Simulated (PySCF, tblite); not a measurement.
**C7H7BCl2O: geometry, infrared bands and NMR shifts**

What infrared bands and NMR shifts should C7H7BCl2O (`COc1ccc(B(Cl)Cl)cc1`) show?

Programs: tblite 0.8.0 and PySCF 2.14.0, with density-fitted response routines of our own. Each step states its level of theory. These are calculated values for one molecule in the gas phase, unless marked as measured. Atoms count from 0, in the outputs and in this text.

## 1. The molecule as given

18 atoms, charge 0, multiplicity 1; geometry from: force field or distance geometry start.

Bonds of the start (Å): C0–O1 1.42, O1–C2 1.42, C2–C3 1.40, C3–C4 1.40, C4–C5 1.40, C5–B6 1.59, B6–Cl7 1.85, B6–Cl8 1.85, C5–C9 1.40, C9–C10 1.40, C10–C2 1.40, C0–H11 1.11, C0–H12 1.12, C0–H13 1.11, C3–H14 1.08, C4–H15 1.08, C9–H16 1.08, C10–H17 1.08.

## 2. Relaxing the molecule with GFN2-xTB

The job: settings as JSON, then the geometry in Å.

```
{"job": {"kind": "relax", "xc": "GFN2-xTB", "basis": "xTB"}, "charge": 0, "multiplicity": 1}
C     -3.215100    -0.521900    -0.762300
O     -2.275300     0.540900    -0.701800
C     -0.921600     0.366000    -0.307100
C     -0.102000     1.502900    -0.294300
C      1.240100     1.380900     0.094700
C      1.773000     0.133500     0.440900
B      3.297400     0.007600     0.862200
Cl     4.029400    -1.623700     1.342700
Cl     4.414100     1.477200     0.905900
C      0.941400    -0.998600     0.423500
C     -0.400000    -0.884400     0.044000
H     -3.356500    -0.986600     0.240800
H     -4.204300    -0.104200    -1.079500
H     -2.891000    -1.283300    -1.500600
H     -0.503100     2.473300    -0.555600
H      1.849900     2.276900     0.106700
H      1.326500    -1.971600     0.690700
H     -1.011700    -1.778700     0.037500
```

Command:

```bash
OMP_NUM_THREADS=1 python probes_run.py task.json out
```

One launch serves the whole session: the jobs run in the order shown.

Log:

```text
step      E/eV     max force
  0    -897.86897    1.890
  1    -898.06702    1.502
  2    -898.21708    1.057
  3    -898.27557    0.621
  4    -898.29774    0.555
  5    -898.31198    0.365
  6    -898.32197    0.271
  7    -898.32941    0.199
  8    -898.33647    0.244
  9    -898.34271    0.202
 10    -898.34679    0.134
 11    -898.34870    0.107
 12    -898.34980    0.097
 13    -898.35078    0.084
 14    -898.35166    0.074
 15    -898.35226    0.046
 16    -898.35255    0.048
 17    -898.35271    0.044
 18    -898.35287    0.033
 19    -898.35305    0.032
 20    -898.35327    0.045
 21    -898.35349    0.052
 22    -898.35371    0.046
 23    -898.35389    0.039
 24    -898.35402    0.033
 25    -898.35412    0.026
 26    -898.35423    0.026
 27    -898.35434    0.028
 28    -898.35443    0.021
 29    -898.35447    0.010
 30    -898.35448    0.011
 31    -898.35449    0.009
```

Hardware: 1 thread of Arm Neoverse V1, shared host.

The steps of the relaxation:

```csv
step,energy from step 0 (eV),largest force (eV/Å)
0,0.0000,1.8903
1,-0.1980,1.5019
2,-0.3481,1.0566
3,-0.4066,0.6211
4,-0.4288,0.5554
5,-0.4430,0.3655
6,-0.4530,0.2712
7,-0.4604,0.1994
8,-0.4675,0.2440
9,-0.4737,0.2017
10,-0.4778,0.1342
11,-0.4797,0.1071
12,-0.4808,0.0969
13,-0.4818,0.0841
14,-0.4827,0.0738
15,-0.4833,0.0456
16,-0.4836,0.0478
17,-0.4837,0.0437
18,-0.4839,0.0328
19,-0.4841,0.0324
20,-0.4843,0.0453
21,-0.4845,0.0522
22,-0.4847,0.0458
23,-0.4849,0.0389
24,-0.4851,0.0333
25,-0.4851,0.0256
26,-0.4853,0.0258
27,-0.4854,0.0280
28,-0.4855,0.0209
29,-0.4855,0.0103
30,-0.4855,0.0107
31,-0.4855,0.0095
```

Close pairs (by a distance rule), those that changed most:

```csv
bond,before (Å),after (Å),change (Å)
B6–Cl7,1.851,1.726,-0.125
B6–Cl8,1.846,1.726,-0.120
O1–C2,1.421,1.351,-0.070
C5–B6,1.587,1.548,-0.039
C0–H12,1.120,1.089,-0.031
C3–C4,1.403,1.372,-0.030
C0–H11,1.115,1.094,-0.020
C9–C10,1.399,1.380,-0.019
```

The next job starts from the end point, and lists it.

## 3. Vibrational analysis with GFN2-xTB

The job: settings as JSON, then the geometry in Å.

```
{"job": {"kind": "ir", "xc": "GFN2-xTB", "basis": "xTB"}, "charge": 0, "multiplicity": 1}
C     -3.121327    -0.508708    -0.736200
O     -2.224591     0.577547    -0.686963
C     -0.945640     0.355975    -0.311362
C     -0.112693     1.480424    -0.283926
C      1.204473     1.363858     0.083756
C      1.763070     0.125080     0.443511
B      3.249368    -0.000221     0.856216
Cl     3.934546    -1.521624     1.299295
Cl     4.286693     1.378963     0.890378
C      0.911076    -0.986332     0.409293
C     -0.414559    -0.883966     0.041440
H     -3.243681    -0.972355     0.247479
H     -4.072985    -0.088328    -1.057228
H     -2.796306    -1.263823    -1.458517
H     -0.535300     2.433822    -0.558545
H      1.830679     2.242971     0.098609
H      1.305298    -1.954980     0.679601
H     -1.026880    -1.771985     0.031505
```

Log:

```text
mode    cm-1     km/mol
  1      39.0      0.44
  2      60.8      0.00
  3     101.9      0.83
  4     122.7      5.23
  5     193.0      2.42
  6     212.1      0.25
  7     226.6      1.50
  8     261.6      0.67
  9     320.7      0.39
 10     342.7      4.36
 11     374.7      0.03
 12     436.9     15.64
 13     463.1      0.02
 14     517.9     11.49
 15     555.6     41.58
 16     603.0      4.18
 17     684.8      9.65
 18     765.1     94.25
 19     786.1      6.99
 20     809.0     27.55
 21     861.9      0.85
 22     893.7    151.95
 23     913.9      0.87
 24     925.7      0.38
 25    1008.7     13.36
 26    1060.9     32.85
 27    1119.2      1.75
 28    1130.4      1.27
 29    1158.4      6.50
 30    1187.0    470.69
 31    1202.3     15.55
 32    1266.0    311.43
 33    1274.4     64.77
 34    1327.4     71.23
 35    1400.0      3.59
 36    1411.4      3.16
 37    1468.9      7.44
 38    1473.3     72.42
 39    1479.6      0.20
 40    1547.0     31.49
 41    1592.9    344.62
 42    2940.9     33.06
 43    2952.4     29.72
 44    3030.5     12.14
 45    3084.0     14.53
 46    3091.8     13.62
 47    3103.1     28.62
 48    3109.5     16.16
```

Hardware: 1 thread of Arm Neoverse V1, shared host.

The strongest bands and the atoms that carry them (share of the mass-weighted mode):

```csv
cm⁻¹,km/mol,atoms
765,94.2,B6 85 %
894,151.9,"B6 40 %, C10 19 %, C3 18 %"
1187,470.7,"H16 25 %, C5 24 %, H15 16 %"
1266,311.4,"C2 31 %, H15 23 %, O1 14 %"
1274,64.8,"H16 36 %, H15 13 %, H17 13 %"
1327,71.2,"C5 28 %, C2 25 %, C9 13 %"
1473,72.4,"C2 18 %, C4 12 %, C5 11 %, C3 11 %"
1593,344.6,"C3 25 %, C4 23 %, C9 20 %, C10 19 %"
```

## 4. NMR shieldings: PBE0/pcSseg-1

The job, as its differences from that of step 3:

```diff
@@ -1,2 +1,2 @@
-{"job": {"kind": "ir", "xc": "GFN2-xTB", "basis": "xTB"}, "charge": 0, "multiplicity": 1}
+{"job": {"kind": "nmr", "xc": "PBE0", "basis": "pcSseg-1"}, "charge": 0, "multiplicity": 1}
 C     -3.121327    -0.508708    -0.736200
```

With the program's defaults for keys left out, this is: GIAO PBE0/pcSseg-1 NMR shielding, non-relativistic, gas phase.

Log:

```text
coarse grid: 17368 points
cycle   1  E = -1290.5611788251  dE =  1.934e+00  |g| = 5.532e-01  |ddm| = 4.273e+00
cycle   2  E = -1290.5310553107  dE =  3.012e-02  |g| = 7.049e-01  |ddm| = 1.151e+00
cycle   3  E = -1290.6264882283  dE = -9.543e-02  |g| = 1.046e-01  |ddm| = 6.342e-01
cycle   4  E = -1290.6283132051  dE = -1.825e-03  |g| = 4.256e-02  |ddm| = 1.143e-01
cycle   5  E = -1290.6286707155  dE = -3.575e-04  |g| = 1.270e-02  |ddm| = 4.751e-02
cycle   6  E = -1290.6287039244  dE = -3.321e-05  |g| = 4.988e-03  |ddm| = 1.668e-02
cycle   7  E = -1290.6287099831  dE = -6.059e-06  |g| = 1.745e-03  |ddm| = 6.647e-03
final grid: 161968 points
cycle   8  E = -1290.7000541396  dE = -4.850e-05  |g| = 1.209e-02  |ddm| = 5.379e-02
cycle   9  E = -1290.7000233449  dE =  3.079e-05  |g| = 1.768e-02  |ddm| = 2.222e-02
cycle  10  E = -1290.7000824442  dE = -5.910e-05  |g| = 1.943e-03  |ddm| = 1.395e-02
cycle  11  E = -1290.7000831956  dE = -7.515e-07  |g| = 3.771e-04  |ddm| = 2.190e-03
cycle  12  E = -1290.7000832247  dE = -2.914e-08  |g| = 1.369e-04  |ddm| = 5.148e-04
cycle  13  E = -1290.7000832292  dE = -4.428e-09  |g| = 5.911e-05  |ddm| = 1.932e-04
cycle  14  E = -1290.7000832301  dE = -8.840e-10  |g| = 1.320e-05  |ddm| = 6.703e-05
converged SCF energy = -1290.7000832301

GIAO shielding tensors (ppm)
atom      isotropic    diamagn.    paramagn.     s11        s22        s33       span
  0 C      130.795     244.750    -113.954    102.730    111.009    178.647     75.917
  1 O      214.575     395.958    -181.383     99.357    252.643    291.726    192.369
  2 C       14.811     257.924    -243.113    -69.156     -0.184    113.772    182.928
  3 C       64.006     253.243    -189.237    -24.052     53.095    162.975    187.026
  4 C       41.648     253.625    -211.977    -69.371     21.789    172.526    241.897
  5 C       54.931     256.832    -201.901    -22.251     -1.165    188.208    210.459
  6 B       47.622     191.979    -144.357     23.675     38.881     80.308     56.633
  7 Cl     741.050    1146.082    -405.032    477.408    787.879    957.863    480.455
  8 Cl     737.759    1145.739    -407.980    474.544    781.981    956.752    482.208
  9 C       40.912     254.076    -213.164    -70.405     20.177    172.964    243.369
 10 C       75.411     258.931    -183.520    -12.772     58.977    180.028    192.799
 11 H       27.868      29.074      -1.207     24.322     25.705     33.576      9.254
 12 H       27.338      26.872       0.466     22.801     25.994     33.219     10.418
 13 H       27.866      29.065      -1.199     24.323     25.691     33.583      9.260
 14 H       24.426      31.802      -7.376     20.079     24.701     28.498      8.419
 15 H       23.233      31.823      -8.589     18.088     21.640     29.972     11.884
 16 H       23.204      32.380      -9.175     18.040     21.408     30.165     12.125
 17 H       24.871      33.929      -9.058     20.116     24.682     29.814      9.699
```

It took 50 s on 1 thread of Arm Neoverse V1, shared host; peak memory 1.1 GiB.

Shifts follow as δ = σ(reference) − σ, with reference shieldings (ppm) from runs at the same level and on the same kind of geometry: 1H TMS 31.72, 13C TMS 186.9, 17O H2O 336.1, 11B BF3·OEt2 100.1, 35Cl HCl 950. The references are single molecules in the gas phase, so shifts against H2O, NH3, PH3, H3PO4 or CFCl3 are not on the usual liquid scales and can be off by tens of ppm. Atoms listed in one row are averaged.

```csv
atoms,environment,σ (ppm),δ (ppm),δ scaled to CDCl3
C2,aromatic carbon bearing oxygen,14.8,172.1,166.1
"C4, C9",aromatic CH,41.3,145.6,140.2
C5,substituted aromatic carbon,54.9,132.0,126.9
"C3, C10",aromatic CH,69.7,117.2,112.5
C0,methyl carbon bonded to O,130.8,56.1,52.9
"H15, H16",hydrogen on an aromatic CH,23.22,8.50,8.12
"H14, H17",hydrogen on an aromatic CH,24.65,7.07,6.77
"H11, H12, H13",hydrogen on a methyl carbon bonded to O,27.69,4.03,3.90
O1,ether oxygen,214.6,121.5,–
B6,"boron bonded to C, 2 Cl",47.6,52.4,–
"Cl7, Cl8",chlorine bonded to B,739,210,–
```

The scaled column applies a straight-line fit of computed shieldings to shifts measured in CDCl3, with any fitted terms for Cl, Br or S neighbours (root-mean-square error 0.16 ppm for H, 1.9 ppm for C).

The run also stored atomic charges by several schemes (e):

```csv
atoms,Mulliken,IAO,Hirshfeld,ESP fit
C0,-0.04,-0.21,-0.03,-0.08
O1,-0.48,-0.31,-0.10,-0.32
C2,0.23,0.23,0.09,0.43
"C3, C10",-0.10,-0.21,-0.07,-0.30
"C4, C9",-0.05,-0.10,-0.04,-0.17
C5,-0.32,-0.18,-0.11,0.06
B6,0.57,0.11,0.14,0.16
"Cl7, Cl8",-0.20,-0.05,-0.06,-0.12
```

Mayer bond orders: C0–O1 0.90, O1–C2 1.03, C2–C3 1.35, C3–C4 1.52, C4–C5 1.36, C5–B6 1.02, B6–Cl7 1.11, B6–Cl8 1.11, C5–C9 1.40, C9–C10 1.48, C10–C2 1.33.

Ring of atoms C2, C3, C4, C5, C9, C10: NICS(0) -7.9, NICS(1) -10.4, NICS(1)zz -24.4 ppm (means of both faces).

## 5. What came out

| quantity | value |
| --- | --- |
| strongest single infrared mode (GFN2-xTB) | 1187 cm⁻¹, 471 km/mol |
| zero-point energy (GFN2-xTB) | 78.5 kcal/mol |
| 13C shifts against TMS (PBE0/pcSseg-1, means over atoms taken as alike) | 172.1, 145.6, 132.0, 117.2, 56.1 ppm |
| 1H shifts against TMS (PBE0/pcSseg-1, means over atoms taken as alike) | 8.50, 7.07, 4.03 ppm |
| 17O shifts against H2O (PBE0/pcSseg-1) | 121.5 ppm |
| 11B shifts against BF3·OEt2 (PBE0/pcSseg-1) | 52.4 ppm |
| 35Cl shifts against HCl (PBE0/pcSseg-1, means over atoms taken as alike) | 210 ppm |

**Reading.** Relaxing lowered the energy by 0.486 eV in 31 steps; the close pair that moved most is B6–Cl7, from 1.851 to 1.726 Å. All 48 modes are real, so the xTB geometry is a minimum. The strongest single mode, at 1187 cm⁻¹, is spread over many atoms; the largest shares are those of H16, C5. Unscaled tight-binding wavenumbers are off by several per cent, some by more. Its intensities can rank the bands wrongly. At PBE0/pcSseg-1: The widest tensor belongs to Cl7, Cl8: span 481 ppm, with a paramagnetic part of -407 ppm. NICS(1)zz of -24 ppm above the planar ring from C2 marks a diatropic (aromatic) ring current.
